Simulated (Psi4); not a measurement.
# HBr (hydrogen bromide) at PBE0/6-31G (sweep point 3)

Aim: the charge distribution of HBr (hydrogen bromide). 

The results are computed with Psi4 1.11.

2 further runs of the same task are left out: 2 set aside as unsound or not needed.

## 1. The structure to begin with

HBr: 2 atoms, total charge 0, spin state singlet. SMILES: `Br`. The coordinates come from a PBE0-D4/def2-TZVP relaxation.

Bond lengths: Br1–H2 1.420 Å.

## 2. The charge distribution at PBE0/6-31G (sweep point 3)

Contents of calc.inp:

```
memory 1.6 GB

molecule molecule1 {
  0 1
  Br    -0.603220     0.217960    -0.305050
  H      0.603220    -0.217960     0.305050
  symmetry c1
}

set puream true
set scf_type pk
set dft_radial_points 99
set dft_spherical_points 590

E, wfn = energy("pbe0/6-31G", return_wfn=True)
oeprop(wfn, "DIPOLE", "QUADRUPOLE", "MULLIKEN_CHARGES", "LOWDIN_CHARGES")
```

Run with:

```
psi4 calc.inp calc.out -n 1
```

calc.out:

```text
Psi4 1.11 release

   => Loading Basis Set <=

    Name: 6-31G
    Role: ORBITAL
    Keyword: BASIS

         ---------------------------------------------------------
                                   SCF
                              RKS Reference
                        1 Threads,   1525 MiB Core
         ---------------------------------------------------------

  ==> Geometry <==

    Molecular point group: c1
    Full point group: C_inf_v

    Geometry (in Angstrom), charge = 0, multiplicity = 1:

       Center              X                  Y                   Z               Mass
    ------------   -----------------  -----------------  -----------------  -----------------
         BR          -0.000000000000     0.000000000000    -0.017911394410    78.918337600000
         H            0.000000000000    -0.000000000000     1.402562375147     1.007825032230

  Running in c1 symmetry.

  Rotational constants: A = ************  B =      8.39568  C =      8.39568 [cm^-1]
  Rotational constants: A = ************  B = 251696.19799  C = 251696.19799 [MHz]
  Nuclear repulsion =   13.038750007487819

  Charge       = 0
  Multiplicity = 1
  Electrons    = 36
  Nalpha       = 18
  Nbeta        = 18

  ==> Algorithm <==

  SCF Algorithm Type is PK.
  DIIS enabled.
  MOM disabled.
  Fractional occupation disabled.
  Guess Type is SAD.
  Energy threshold   = 1.00e-06
  Density threshold  = 1.00e-06
  Integral threshold = 1.00e-12

  ==> Primary Basis <==

  Basis Set: 6-31G
    Blend: 6-31G
    Number of shells: 13
    Number of basis functions: 29
    Number of Cartesian functions: 31
    Spherical Harmonics?: true
    Max angular momentum: 2

  ==> DFT Potential <==

   => LibXC <=

    Version 7.1.2

   => Composite Functional: PBE0 <=

    PBE0 Hyb-GGA Exchange-Correlation Functional

    Deriv               =              1
    GGA                 =           TRUE
    Meta                =          FALSE

    Exchange Hybrid     =           TRUE
    MP2 Hybrid          =          FALSE

   => Exchange Functionals <=

    0.7500   Perdew, Burke & Ernzerhof

   => Exact (HF) Exchange <=

    0.2500               HF

   => Correlation Functionals <=

    1.0000   Perdew, Burke & Ernzerhof

   => LibXC Density Thresholds  <==

    XC_HYB_GGA_XC_PBEH:  1.00E-15

   => Molecular Quadrature <=

    Radial Scheme          =       TREUTLER
    Pruning Scheme         =           NONE
    Nuclear Scheme         =       TREUTLER

    Blocking Scheme        =         OCTREE
    BS radius alpha        =              1
    Pruning alpha          =              1
    Radial Points          =             99
    Spherical Points       =            590
    Total Points           =         108641
    Total Blocks           =            858
    Max Points             =            256
    Max Functions          =             29
    Weights Tolerance      =       1.00E-15

  ==> Integral Setup <==

  Using in-core PK algorithm.
   Calculation information:
      Number of atoms:                   2
      Number of AO shells:              13
      Number of primitives:             46
      Number of atomic orbitals:        31
      Number of basis functions:        29

      Integral cutoff                 1.00e-12
      Number of threads:                 1

  Performing in-core PK
  Using 189660 doubles for integral storage.
  We computed 4186 shell quartets total.
  Whereas there are 4186 unique shell quartets.

  ==> DiskJK: Disk-Based J/K Matrices <==

    J tasked:                  Yes
    K tasked:                  Yes
    wK tasked:                  No
    Memory [MiB]:             1074
    Schwarz Cutoff:          1E-12

  Cached 100.0% of DFT collocation blocks in 0.068 [GiB].

  Minimum eigenvalue in the overlap matrix is 6.1902185181E-02.
  Reciprocal condition number of the overlap matrix is 2.0878792671E-02.
    Using symmetric orthogonalization.

  ==> Pre-Iterations <==

  SCF Guess: Superposition of Atomic Densities via on-the-fly atomic UHF (no occupation information).

   -------------------------
    Irrep   Nso     Nmo
   -------------------------
     A         29      29
   -------------------------
    Total      29      29
   -------------------------

  ==> Iterations <==

                        Total Energy        Delta E     RMS |[F,P]|

   @RKS iter SAD: -2572.58652193164062   -2.57259e+03   0.00000e+00
   @RKS iter   1: -2573.80405584013761   -1.21753e+00   4.68165e-02 ADIIS/DIIS
   @RKS iter   2: -2573.88603463444178   -8.19788e-02   3.66359e-02 ADIIS/DIIS
   @RKS iter   3: -2574.06934709208963   -1.83312e-01   1.82930e-03 ADIIS/DIIS
   @RKS iter   4: -2574.07090324784895   -1.55616e-03   3.65554e-04 ADIIS/DIIS
   @RKS iter   5: -2574.07097341289636   -7.01650e-05   9.89129e-06 DIIS
   @RKS iter   6: -2574.07097345878265   -4.58863e-08   8.93412e-07 DIIS
  Energy and wave function converged.

  ==> Post-Iterations <==

   Electrons on quadrature grid:
      Ntotal   =   35.9999999540 ; deviation = -4.595e-08

    Orbital Energies [Eh]
    ---------------------

    Doubly Occupied:

       1A   -483.173319     2A    -62.619327     3A    -56.396605
       4A    -56.392458     5A    -56.392458     6A     -8.759537
       7A     -6.573174     8A     -6.557800     9A     -6.557800
      10A     -2.634118    11A     -2.628888    12A     -2.628888
      13A     -2.616805    14A     -2.616805    15A     -0.823809
      16A     -0.461448    17A     -0.320312    18A     -0.320312

    Virtual:

      19A      0.004624    20A      0.253985    21A      0.311101
      22A      0.334103    23A      0.334103    24A      0.818732
      25A      3.885346    26A      3.885346    27A      3.902857
      28A      3.902857    29A      3.915231

    Final Occupation by Irrep:
              A
    DOCC [    18 ]
    NA   [    18 ]
    NB   [    18 ]

  @RKS Final Energy: -2574.07097345878265

   => Energetics <=

    Nuclear Repulsion Energy =             13.0387500074878186
    One-Electron Energy =               -3609.1403242720448361
    Two-Electron Energy =                1090.9806121943597645
    DFT Exchange-Correlation Energy =     -68.9500113885858070
    Empirical Dispersion Energy =           0.0000000000000000
    VV10 Nonlocal Energy =                  0.0000000000000000
    Total Energy =                      -2574.0709734587826460

Computation Completed

Properties will be evaluated at   0.000000,   0.000000,   0.000000 [a0]

Properties computed using the SCF density matrix

 Multipole Moments:

 ------------------------------------------------------------------------------------
     Multipole            Electronic (a.u.)      Nuclear  (a.u.)        Total (a.u.)
 ------------------------------------------------------------------------------------

 L = 1.  Multiply by 2.5417464519 to convert [e a0] to [Debye]
 Dipole X            :          0.0000000            0.0000000            0.0000000
 Dipole Y            :          0.0000000           -0.0000000            0.0000000
 Dipole Z            :         -0.8987312            1.4657917            0.5670605
 Magnitude           :                                                    0.5670605

 ------------------------------------------------------------------------------------

	total time  =          2 seconds =       0.03 minutes

Properties will be evaluated at   0.000000,   0.000000,   0.000000 [a0]
OEProp: No title given, name of density matrix used for the following properties is 'SCF density'

 Multipole Moments:

 ------------------------------------------------------------------------------------
     Multipole            Electronic (a.u.)      Nuclear  (a.u.)        Total (a.u.)
 ------------------------------------------------------------------------------------

 L = 1.  Multiply by 2.5417464519 to convert [e a0] to [Debye]
 Dipole X            :          0.0000000            0.0000000            0.0000000
 Dipole Y            :          0.0000000           -0.0000000            0.0000000
 Dipole Z            :         -0.8987312            1.4657917            0.5670605
 Magnitude           :                                                    0.5670605

 L = 2.  Multiply by 1.3450342976 to convert [e a0^2] to [Debye ang]
 Quadrupole XX       :        -14.8068819            0.0000000          -14.8068819
 Quadrupole XY       :          0.0000000           -0.0000000            0.0000000
 Quadrupole XZ       :          0.0000000            0.0000000            0.0000000
 Quadrupole YY       :        -14.8068819            0.0000000          -14.8068819
 Quadrupole YZ       :          0.0000000           -0.0000000            0.0000000
 Quadrupole ZZ       :        -18.8767847            7.0650298          -11.8117549
 Traceless XX        :          1.3566343           -2.3550099           -0.9983757
 Traceless YY        :          1.3566343           -2.3550099           -0.9983757
 Traceless ZZ        :         -2.7132685            4.7100199            1.9967513

 ------------------------------------------------------------------------------------
  Mulliken Charges: (a.u.)
   Center  Symbol    Alpha    Beta     Spin     Total
       1    BR    17.54249 17.54249  0.00000 -0.08499
       2     H     0.45751  0.45751  0.00000  0.08499

   Total alpha = 18.00000, Total beta = 18.00000, Total charge = -0.00000

  Lowdin Charges: (a.u.)
   Center  Symbol    Alpha    Beta     Spin     Total
       1    BR    17.55669 17.55669  0.00000 -0.11337
       2     H     0.44331  0.44331  0.00000  0.11337

  Total alpha = 18.00000, Total beta = 18.00000, Total charge = -0.00000

    Psi4 run time: 0:00:02.17
```

It took 3.6 s on 1 thread of Intel Xeon at 2.70GHz, shared host; peak memory 0.29 GiB.

Atomic charges (e):

```
atom  Löwdin  Mulliken
 Br1  -0.113    -0.085
  H2  +0.113    +0.085
```

## 3. Summary of results

Level: PBE0/6-31G (sweep point 3).

| quantity | value |
| --- | --- |
| total energy | -2574.07097 Eh |
| dipole moment | 1.44 D |
| HOMO energy | -8.72 eV |
| LUMO energy | 0.13 eV |
| HOMO–LUMO gap | 8.84 eV |
